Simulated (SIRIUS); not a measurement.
ZrO:

```
Zr O
1.0
     1.82664   -2.91885    0.00000
     1.82664    2.91885    0.00000
     0.00000    0.00000    2.61994
Zr O
1 1
Direct
  0.00000 0.00000 0.00000
  0.50000 0.50000 0.00000
```

The cell was built by a generator and needn't be a form met in nature.

```yaml
Program: SIRIUS 7.10.0
Task: single point
Functional: PBE
Potentials_or_basis: PseudoDojo 0.4.1 PBE standard (scalar relativistic)
Cutoff: 1152 eV
Density_cutoff: 4606 eV
k_mesh: 9 × 9 × 10
Occupations: fermi-dirac, width 0.05 eV
Spin: no spin polarisation
```

On this cell: pressure 61.8 GPa; largest force under 0.003 eV/Å; band gap on the k mesh none (metal or under the smearing width).

The same run follows on a disturbed copy (atoms moved at random, drawn with an rms of 0.05 Å):

```
Zr O
1.0
     1.82664   -2.91885    0.00000
     1.82664    2.91885    0.00000
     0.00000    0.00000    2.61994
Zr O
1 1
Direct
  0.99234 0.00362 0.98560
  0.51169 0.50081 0.00469
```

Q: What changes?

A: The energy (extrapolated to zero smearing) moves by -15.5 meV/atom; pressure 61.0 GPa; largest force 1.908 eV/Å; band gap on the k mesh none (metal or under the smearing width).

Forces on the atoms (eV/Å):
```
Zr   1.396  1.195 -0.511
O   -1.396 -1.195  0.511
```

Stress tensor (GPa, compression positive):
```
140.59   0.55  -0.35
  0.55   0.55  -0.28
 -0.35  -0.28  41.81
```

The energy falls, though the first cell shows no forces: that form is unstable against this distortion, unless noise or another electronic state is at work.

Caveats: the pressure on the cell as given is tens of GPa (some runs); the cell as given lies far from equilibrium (some runs).

Timing: of two timed runs behind this (PBE single point; inputs of 2 atoms), the shorter took 2.2 min of wall time and the longer 6 min, on one thread of Arm Neoverse V2. The hosts were shared, so the times are rough.
